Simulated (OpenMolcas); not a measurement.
# [TiH8Cl2O4]+ (trans-[TiCl2(H2O)4]+): a chain of runs

Aim: a series of 8 runs (ROHF/ANO-RCC-MB, CASSCF(1,5)/ANO-RCC-VDZ, CASPT2(1,5)/ANO-RCC-VDZ, SC-NEVPT2(1,5)/ANO-RCC-VDZ, MC-PDFT[ftLSDA](1,5)/ANO-RCC-VDZ) of [TiH8Cl2O4]+ (trans-[TiCl2(H2O)4]+). 

The results are computed with OpenMolcas 26.06.

1 further run of the same task is left out (set aside as unsound or not needed).

## Step 1: The structure to begin with

[TiH8Cl2O4]+: 15 atoms, total charge +1, spin state doublet. SMILES: `[OH2]->[Ti+](<-[OH2])(<-[OH2])(<-[OH2])([Cl])[Cl]`. The shape comes from GFN2-xTB, which is rough for such elements, and wasn't checked as a minimum. This is one conformer, not always the lowest.

Bond lengths: Ti1–Cl2 2.196 Å, Ti1–Cl3 2.195 Å, Ti1–O4 2.122 Å, Ti1–O7 2.122 Å, Ti1–O10 2.122 Å, Ti1–O13 2.122 Å, O4–H5 0.974 Å, O4–H6 0.974 Å, O7–H8 0.975 Å, O7–H9 0.974 Å, O10–H11 0.974 Å, O10–H12 0.974 Å, O13–H14 0.974 Å, O13–H15 0.974 Å. Some angles: Cl2–Ti1–Cl3 179.9°, Cl2–Ti1–O4 89.8°, Cl2–Ti1–O7 90.4°, Cl2–Ti1–O10 90.0°, Cl2–Ti1–O13 89.5°, Cl3–Ti1–O4 90.1°, Cl3–Ti1–O7 89.6°, Cl3–Ti1–O10 90.0°, Cl3–Ti1–O13 90.5°, O4–Ti1–O7 179.8°.

## Step 2: The energy at ROHF/ANO-RCC-MB (DKH2) (run 1)

Input file geom.xyz:

```xyz
15

Ti    -0.000390     0.000280    -0.003580
Cl     0.007620     0.003670     2.192590
Cl    -0.006570    -0.003820    -2.198920
O      2.121230    -0.022610    -0.004250
H      2.553210    -0.419400    -0.782420
H      2.544730    -0.382720     0.795710
O     -2.121940     0.021820    -0.011560
H     -2.529580     0.364500    -0.827720
H     -2.568180     0.435580     0.749360
O      0.018610     2.122120    -0.007800
H      0.383190     2.547070    -0.804850
H      0.409770     2.554260     0.772680
O     -0.019950    -2.121480     0.019100
H     -0.440990    -2.577010    -0.731770
H     -0.350760    -2.522270     0.843430
```

Input file step1.inp:

```
>>> EXPORT MOLCAS_PRINT=2
&GATEWAY
COORD = geom.xyz
BASIS = ANO-RCC-MB
GROUP = NoSym
&SEWARD
&SCF
UHF
CHARGE = 1
SPIN = 2
PRORBITALS = 1 2
&RASSCF
FILEORB = $Project.UnaOrb
SPIN = 2
NACTEL = 1 0 0
INACTIVE = 47
RAS2 = 1
OUTORBITALS = Canonical
ORBLISTING = Nothing
```

Started as:

```bash
$ export MOLCAS_MEM=1860
$ pymolcas step1.inp > step1.log
```

Standard output:

```text
--- Start Module: gateway ---
[...]
--- Stop Module: gateway /rc=_RC_ALL_IS_WELL_ ---
[...]
      Basis functions           64
[...]
--- Start Module: scf ---
[...]
       Convergence after  68 Iterations
[...]
::    Total SCF energy                              -2078.6655512382
[...]
      Total spin, S                                     0.5017187387
[...]
--- Stop Module: scf /rc=_RC_ALL_IS_WELL_ ---
[...]
--- Start Module: rasscf ---
[...]
      Number of active orbitals                  1
[...]
      Spin quantum number                      0.5
[...]
      Active orbitals                            1
[...]
      Number of CSFs                             1
[...]
      Number of root(s) required                 1
[...]
      Convergence after  5 iterations
[...]
      printout of CI-coefficients larger than  0.05 for root  1
      energy=   -2078.664849
      conf/sym  1     Coeff  Weight
             1  u   1.00000 1.00000
      Natural orbitals and occupation numbers for root  1
      sym 1:   1.000000
      ************************************************************************************************************************
      *                                                    Final results                                                     *
[...]
::    RASSCF root number  1 Total energy:  -2078.66484871
[...]
      Total electronic charge=   95.000000
      Total            charge=    1.000000
[...]
      Dipole Moment (debye):
      Origin of the operator (angstrom)=   -0.0001    0.0000   -0.0024
                   X=  5.1107E-03               Y=  2.3261E-03               Z=  3.7371E-02           Total=  3.7790E-02
      Center of Charge (angstrom)
[...]
--- Stop Module: rasscf /rc=_RC_ALL_IS_WELL_ ---
[...]
```

Wall time 25 s (1 thread of Arm Neoverse V1, shared host); peak memory 0.41 GiB.

## Step 3: The vertical excitations at CASSCF(1,5)/ANO-RCC-VDZ (DKH2, RICD fitting, 5 states averaged) (run 2)

geom.xyz is that of step 2.

Input file step2.input:

```
>>> EXPORT MOLCAS_PRINT=2
&GATEWAY
Coord = geom.xyz
Basis = ANO-RCC-MB
Group = NoSym
&SEWARD
&RASSCF
FileOrb = $CurrDir/step1.RasOrb
Spin = 2
Nactel = 1 0 0
Inactive = 47
Ras2 = 5
CIRoot = 5 5 1
OrbListing = Nothing
>>> COPY $Project.RunFile RUNFIL1
>>> COPY $Project.RasOrb INPORB
&GATEWAY
Coord = geom.xyz
Basis = ANO-RCC-VDZ
Group = NoSym
RICD
&SEWARD
>>> COPY $Project.RunFile RUNFIL2
&EXPBAS
&RASSCF
FileOrb = $Project.ExpOrb
Spin = 2
Nactel = 1 0 0
Inactive = 47
Ras2 = 5
CIRoot = 5 5 1
OrbListing = Nothing
OrbAppear = Compact
```

Started as:

```bash
$ export MOLCAS_MEM=1860
$ pymolcas step2.input > step2.log
```

Standard output:

```text
--- Start Module: gateway ---
[...]
--- Stop Module: gateway /rc=_RC_ALL_IS_WELL_ ---
[...]
      Basis functions           64
[...]
      Number of active orbitals                  5
[...]
      Spin quantum number                      0.5
[...]
      Active orbitals                            5
[...]
      Number of CSFs                             5
[...]
      Number of root(s) required                 5
[...]
      Convergence after 11 iterations
[...]
      printout of CI-coefficients larger than  0.05 for root  1
      energy=   -2078.664205
      conf/sym  11111     Coeff  Weight
             1  u0000   0.99900 0.99801
[...]
      Natural orbitals and occupation numbers for root  1
      sym 1:   1.000000   0.000000  -0.000000  -0.000000  -0.000000
      Natural orbitals and occupation numbers for root  2
      sym 1:   0.000000  -0.000000   1.000000   0.000000   0.000000
      Natural orbitals and occupation numbers for root  3
      sym 1:   0.000000   1.000000  -0.000000  -0.000000   0.000000
[...]
::    RASSCF root number  1 Total energy:  -2078.66420466
::    RASSCF root number  2 Total energy:  -2078.65759785
[...]
      Basis functions          105
[...]
--- Start Module: expbas ---
[...]
--- Stop Module: expbas /rc=_RC_ALL_IS_WELL_ ---
--- Start Module: rasscf ---
[...]
      Convergence after 13 iterations
[...]
      Natural orbitals and occupation numbers for root  2
      sym 1:   0.000000   0.000000   1.000000   0.000000   0.000000
      Natural orbitals and occupation numbers for root  3
      sym 1:   0.000000   1.000000   0.000000   0.000000   0.000000
      Natural orbitals and occupation numbers for root  4
      sym 1:   0.000000  -0.000000   0.000000  -0.000000   1.000000
      Natural orbitals and occupation numbers for root  5
      sym 1:   0.000000   0.000000  -0.000000   1.000000   0.000000
      ************************************************************************************************************************
      *                                                    Final results                                                     *
[...]
::    RASSCF root number  2 Total energy:  -2078.93638710
::    RASSCF root number  3 Total energy:  -2078.93638602
::    RASSCF root number  4 Total energy:  -2078.88268793
::    RASSCF root number  5 Total energy:  -2078.85514412
[...]
      Total electronic charge=   95.000000
      Total            charge=    1.000000
[...]
      Dipole Moment (debye):
      Origin of the operator (angstrom)=   -0.0001    0.0000   -0.0024
                   X=  4.7422E-03               Y=  2.9802E-03               Z=  3.7177E-02           Total=  3.7597E-02
      Center of Charge (angstrom)
[...]
```

It took 35 s on 1 thread of Arm Neoverse V1, shared host; peak memory 0.41 GiB.

The roots found:

```tsv
excited state	energy (eV)
1	0.159
2	0.160
3	1.621
4	2.370
```

Runs 3 to 7 aren't shown in full; the table further down has their settings and results.

## Step 4: A single-point energy at SC-NEVPT2(1,5)/ANO-RCC-VDZ (DKH2, RICD fitting, pt2 variant SC-NEVPT2) (run 8)

geom.xyz is that of step 3.

Input file step8.inp:

```
>>> EXPORT MOLCAS_PRINT=2

&gateway
  coord=geom.xyz
  basis=ANO-RCC-VDZ
  group=NoSym
  ricd

&seward

&rasscf
  fileorb=$CurrDir/step2.RasOrb
  spin=2
  nactel=1 0 0
  inactive=47
  ras2=5
  orblisting=Nothing
  orbappear=Compact

&caspt2
  sc-nevpt2
```

Started as:

```bash
$ export MOLCAS_MEM=1860
$ pymolcas step8.inp > step8.log
```

Standard output:

```text
--- Start Module: gateway ---
[...]
--- Stop Module: gateway /rc=_RC_ALL_IS_WELL_ ---
[...]
      Basis functions          105
[...]
--- Start Module: rasscf ---
[...]
      Number of active orbitals                  5
[...]
      Spin quantum number                      0.5
[...]
      Active orbitals                            5
[...]
      Number of CSFs                             5
[...]
      Number of root(s) required                 1
[...]
      Convergence after  9 iterations
[...]
      printout of CI-coefficients larger than  0.05 for root  1
      energy=   -2078.943181
      conf/sym  11111     Coeff  Weight
             1  u0000   1.00000 1.00000
      Natural orbitals and occupation numbers for root  1
      sym 1:   1.000000   0.000000   0.000000   0.000000   0.000000
      ************************************************************************************************************************
      *                                                    Final results                                                     *
[...]
::    RASSCF root number  1 Total energy:  -2078.94318053
[...]
      Total electronic charge=   95.000000
      Total            charge=    1.000000
[...]
      Dipole Moment (debye):
      Origin of the operator (angstrom)=   -0.0001    0.0000   -0.0024
                   X=  5.4708E-03               Y=  2.4297E-03               Z=  3.7576E-02           Total=  3.8050E-02
      Center of Charge (angstrom)
[...]
--- Stop Module: rasscf /rc=_RC_ALL_IS_WELL_ ---
[...]
--- Start Module: caspt2 ---
[...]
      E2 (Variational):          -0.7949569997
[...]
      E2 (Variational):          -0.7949303422
      Total energy:           -2079.7381108685
[...]
      Reference weight:           0.79717
[...]
::    SC-NEVPT2 Root  1     Total energy:  -2079.73811087
[...]
--- Stop Module: caspt2 /rc=_RC_ALL_IS_WELL_ ---
[...]
```

Wall time 13 s (1 thread of Arm Neoverse V1, shared host); peak memory 0.16 GiB.

## Step 5: All runs side by side

```tsv
run	level	integral approximation	task	energy (Eh)	wall time
1	ROHF/ANO-RCC-MB (DKH2)	none	energy	-2078.664849	25 s
2	CASSCF(1,5)/ANO-RCC-VDZ (DKH2, RICD fitting, 5 states averaged)	RICD	excited	-2078.942248	35 s
3	CASSCF(1,5)/ANO-RCC-VDZ (DKH2, RICD fitting, multiplet size 2, 5 states averaged)	RICD	magnetism	-2078.942248	13 s
4	CASPT2(1,5)/ANO-RCC-VDZ (DKH2, RICD fitting, ipea shift 0.25 Eh, multiplet size 2, pt2 variant SS, 5 states averaged)	RICD	magnetism	-2079.754372	28 s
5	SC-NEVPT2(1,5)/ANO-RCC-VDZ (DKH2, RICD fitting, pt2 variant QD-SC-NEVPT2, 5 states averaged)	RICD	excited	-2079.739152	20 s
6	MC-PDFT[ftLSDA](1,5)/ANO-RCC-VDZ (DKH2, RICD fitting, 5 states averaged)	RICD	excited	-2077.998532	19 s
7	CASPT2(1,5)/ANO-RCC-VDZ (DKH2, RICD fitting, ipea shift 0.25 Eh, pt2 variant SS)	RICD	energy	-2079.753327	15 s
8	SC-NEVPT2(1,5)/ANO-RCC-VDZ (DKH2, RICD fitting, pt2 variant SC-NEVPT2)	RICD	energy	-2079.738111	13 s
```

## Step 6: Results

```
                                       quantity           value
run 8, SC-NEVPT2(1,5)/ANO-RCC-VDZ: total energy  -2079.73811 Eh
```

In run 1 the basis is minimal, so the values are rough. All runs together took 2.8 min, the longest 35 s.
